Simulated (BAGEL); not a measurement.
**singlet CH4F2NSi+, step by step**

Wanted: a single-point energy (singlet CH4F2NSi+, HF/def2-SVP), then the energy (doublet CH4F2NSi, NEVPT2(3,3)/def2-SVP), then the energy (doublet CH4F2NSi, CASPT2(3,3)/def2-SVP) of CH4F2NSi. 

Program for the calculation: BAGEL 1.2.2.

### 1 The system as given

CH4F2NSi+: 9 atoms, total charge +1, spin state singlet. As SMILES of the parent species, `[CH2][Si](N)(F)F`. The N3–H8 distance was set to 2.313 Å, away from the relaxed value. That shape belongs to the parent species and isn't relaxed for this state. At this shape a bond of the SMILES string is far longer than usual.

Bond lengths: C1–Si2 1.823 Å, Si2–N3 1.688 Å, Si2–F4 1.594 Å, Si2–F5 1.591 Å, C1–H6 1.085 Å, C1–H7 1.085 Å, N3–H9 1.007 Å. Angles: C1–Si2–N3 112.1°, C1–Si2–F4 106.9°, C1–Si2–F5 113.0°, N3–Si2–F4 114.7°, N3–Si2–F5 105.8°, F4–Si2–F5 104.2°, Si2–C1–H6 122.3°, Si2–C1–H7 122.4°, Si2–N3–H9 121.2°, H6–C1–H7 115.3°.

### 2 The energy at HF/def2-SVP (density fitting with svp-jkfit) (run 1)

The input, calc.json:

```json
{ "bagel" : [

{
  "title" : "molecule",
  "basis" : "svp",
  "df_basis" : "svp-jkfit",
  "geometry" : [
    { "atom" : "C", "xyz" : [     0.77999580,     3.27127277,    -1.34257482 ] },
    { "atom" : "Si", "xyz" : [     3.19166428,     0.95919286,    -0.50164670 ] },
    { "atom" : "N", "xyz" : [     2.29933560,    -0.86344799,     1.95877672 ] },
    { "atom" : "F", "xyz" : [     3.86138322,    -0.55787928,    -3.01554936 ] },
    { "atom" : "F", "xyz" : [     5.79570688,     2.22077402,     0.31339218 ] },
    { "atom" : "H", "xyz" : [    -0.31207693,     4.27906371,     0.06905059 ] },
    { "atom" : "H", "xyz" : [     0.37842899,     3.77998704,    -3.28729198 ] },
    { "atom" : "H", "xyz" : [    -1.63196748,    -2.76977158,     2.10307620 ] },
    { "atom" : "H", "xyz" : [     3.58170375,    -1.78676818,     3.01796821 ] }
  ]
},

{
  "title" : "hf",
  "charge" : 1
},

{
  "title" : "print",
  "file" : "orbitals.molden",
  "orbitals" : true
}

]}
```

Launch:

```sh
$ BAGEL_NUM_THREADS=1 BAGEL calc.json > calc.out
```

What it wrote:

```text
* using 1 threads per process

  ===============================================================
  ===============================================================

  *** Geometry ***

  { "atom" : "C", "xyz" : [      0.779996,      3.271273,     -1.342575 ] },
  { "atom" : "Si", "xyz" : [      3.191664,      0.959193,     -0.501647 ] },
  { "atom" : "N", "xyz" : [      2.299336,     -0.863448,      1.958777 ] },
[... 5 lines of this table left out ...]
  { "atom" : "H", "xyz" : [      3.581704,     -1.786768,      3.017968 ] },

  Number of auxiliary basis functions:      506

  Since a DF basis is specified, we compute 2- and 3-index integrals:
    o Being stored without compression. Storage requirement is 0.036 GB

  Number of basis functions:       94
  Number of electrons      :       49

    * METHOD: MOLECULE                             0.24

  *** RHF ***

  === Nuclear Repulsion ===
   246.5526892647

      * DIIS with orbital gradients will be used.

  === RHF iteration (svp) ===
      0       -581.22930990          0.02334648           0.09
      1       -580.74337868          0.03798337           0.09
      2       -581.61366644          0.00739674           0.09
[... 22 lines of this table left out ...]
     25       -581.66142938          0.00000001           0.09
    * SCF iteration converged.

    * Permanent dipole moment:
           (    3.477541,    -1.219369,    -0.059065) a.u.

    * METHOD: HF                                   2.47

    * METHOD: PRINT                                0.01

  ===============================================================
```

Run time: 2.9 s. Hardware: 1 thread of Arm Neoverse V2, shared host; peak memory 0.15 GiB.

### 3 Doublet neutral CH4F2NSi: the energy at NEVPT2(3,3)/def2-SVP (density fitting with svp-jkfit) (run 2)

The input, nevpt2.json:

```json
{ "bagel" : [

{
  "title" : "molecule",
  "basis" : "svp",
  "df_basis" : "svp-jkfit",
  "geometry" : [
    { "atom" : "C", "xyz" : [  0.77999580,  3.27127277, -1.34257482 ] },
    { "atom" : "Si", "xyz" : [  3.19166428,  0.95919286, -0.50164670 ] },
    { "atom" : "N", "xyz" : [  2.29933560, -0.86344799,  1.95877672 ] },
    { "atom" : "F", "xyz" : [  3.86138322, -0.55787928, -3.01554936 ] },
    { "atom" : "F", "xyz" : [  5.79570688,  2.22077402,  0.31339218 ] },
    { "atom" : "H", "xyz" : [ -0.31207693,  4.27906371,  0.06905059 ] },
    { "atom" : "H", "xyz" : [  0.37842899,  3.77998704, -3.28729198 ] },
    { "atom" : "H", "xyz" : [ -1.63196748, -2.76977158,  2.10307620 ] },
    { "atom" : "H", "xyz" : [  3.58170375, -1.78676818,  3.01796821 ] }
  ]
},
{ "title" : "hf", "charge" : 1 },
{
  "title" : "casscf",
  "nstate" : 1,
  "nact" : 3,
  "nclosed" : 23,
  "charge" : 0,
  "nspin" : 1,
  "active" : [24, 25, 26],
  "maxiter" : 200,
  "natocc" : "true"
},
{
  "title" : "nevpt2",
  "nstate" : 1,
  "nact" : 3,
  "nclosed" : 23,
  "charge" : 0,
  "nspin" : 1,
  "active" : [24, 25, 26],
  "maxiter" : 200,
  "natocc" : "true",
  "ncore" : 9
},
{ "title" : "print", "file" : "orbitals.molden", "orbitals" : "true" }

]}
```

Launch:

```sh
$ BAGEL_NUM_THREADS=1 BAGEL nevpt2.json > nevpt2.out
```

What it wrote:

```text
* using 1 threads per process

  ===============================================================
  ===============================================================

  *** Geometry ***

  { "atom" : "C", "xyz" : [      0.779996,      3.271273,     -1.342575 ] },
  { "atom" : "Si", "xyz" : [      3.191664,      0.959193,     -0.501647 ] },
  { "atom" : "N", "xyz" : [      2.299336,     -0.863448,      1.958777 ] },
[... 5 lines of this table left out ...]
  { "atom" : "H", "xyz" : [      3.581704,     -1.786768,      3.017968 ] },

[... 23 lines left out ...]
    * SCF iteration converged.
[... 1 line left out ...]
    * Permanent dipole moment:
[... 28 lines left out ...]
    * Second-order optimization converged. *
[... 11 lines left out ...]
     * ci vector, state   0, <S^2> = 0.7500
[... 3 lines left out ...]
    * METHOD: CASSCF                              10.54

    * freezing 9 orbitals

  === DF-NEVPT2 calculation ===

    * 3-index integral transformation done
    * assembly done

      NEVPT2 correlation energy:   -0.7056595948      0.27

          (+0)     -0.6056026509
          (+0)'    -0.0166827015
          (+1)     -0.0164857422
          (+1)'    -0.0000304375
          (+2)     -0.0001504996
          (-1)     -0.0659995096
          (-1)'    -0.0000357108
          (-2)     -0.0006723426

      NEVPT2 total energy:       -582.8196609090

    * METHOD: NEVPT2                               0.46

    * METHOD: PRINT                                0.01

  ===============================================================
```

Run time: 14 s. Hardware: 1 thread of Arm Neoverse V2, shared host; peak memory 0.15 GiB.

### 4 Doublet neutral CH4F2NSi: the energy at CASPT2(3,3)/def2-SVP (density fitting with svp-jkfit) (run 3)

The input, caspt2.json:

```json
{ "bagel": [

{
  "title": "molecule",
  "basis": "svp",
  "df_basis": "svp-jkfit",
  "geometry": [
    { "atom": "C", "xyz": [     0.77999580,     3.27127277,    -1.34257482 ] },
    { "atom": "Si", "xyz": [     3.19166428,     0.95919286,    -0.50164670 ] },
    { "atom": "N", "xyz": [     2.29933560,    -0.86344799,     1.95877672 ] },
    { "atom": "F", "xyz": [     3.86138322,    -0.55787928,    -3.01554936 ] },
    { "atom": "F", "xyz": [     5.79570688,     2.22077402,     0.31339218 ] },
    { "atom": "H", "xyz": [    -0.31207693,     4.27906371,     0.06905059 ] },
    { "atom": "H", "xyz": [     0.37842899,     3.77998704,    -3.28729198 ] },
    { "atom": "H", "xyz": [    -1.63196748,    -2.76977158,     2.10307620 ] },
    { "atom": "H", "xyz": [     3.58170375,    -1.78676818,     3.01796821 ] }
  ]
},

{ "title": "hf", "charge": 1 },

{ "title": "casscf", "nstate": 1, "nact": 3, "nclosed": 23, "nspin": 1, "active": [24, 25, 26], "maxiter": 200, "natocc": true },

{ "title": "print", "file": "orbitals.molden", "orbitals": true },

{ "title": "smith", "method": "caspt2", "ms": true, "xms": true, "sssr": true, "shift": 0.2, "shift_imag": true, "ncore": 9 }

]}
```

Launch:

```sh
$ BAGEL_NUM_THREADS=1 BAGEL caspt2.json > caspt2.out
```

What it wrote:

```text
* using 1 threads per process

  ===============================================================
  ===============================================================

  *** Geometry ***

  { "atom" : "C", "xyz" : [      0.779996,      3.271273,     -1.342575 ] },
  { "atom" : "Si", "xyz" : [      3.191664,      0.959193,     -0.501647 ] },
  { "atom" : "N", "xyz" : [      2.299336,     -0.863448,      1.958777 ] },
[... 5 lines of this table left out ...]
  { "atom" : "H", "xyz" : [      3.581704,     -1.786768,      3.017968 ] },

[... 25 lines left out ...]
    * Permanent dipole moment:
[... 40 lines left out ...]
     * ci vector, state   0, <S^2> = 0.7500
[... 21 lines left out ...]
       #      aibj      arbs      arbi      airj      risj      airs      arst      rist         Etot      error   time
[... 8 lines left out ...]
      ------------------------------------------------------------------------------------------------------------------

    * CASPT2 energy : state  0     -582.8290025445
        w/o shift correction       -582.8264448455
        reference weight              0.8396823903

    * METHOD: SMITH                                1.07

  ===============================================================
```

Run time: 15 s. Hardware: 1 thread of Arm Neoverse V2, shared host; peak memory 0.29 GiB.

### 5 Outcome

| quantity | value |
| --- | --- |
| run 1, HF/def2-SVP: total energy | -581.66143 Eh |
| run 1, HF/def2-SVP: HOMO energy | -15.45 eV |
| run 1, HF/def2-SVP: LUMO energy | -7.87 eV |
| run 1, HF/def2-SVP: HOMO–LUMO gap | 7.58 eV |
| doublet neutral CH4F2NSi, run 2: total energy | -582.81966 Eh |
| doublet neutral CH4F2NSi, run 3: total energy | -582.82900 Eh |
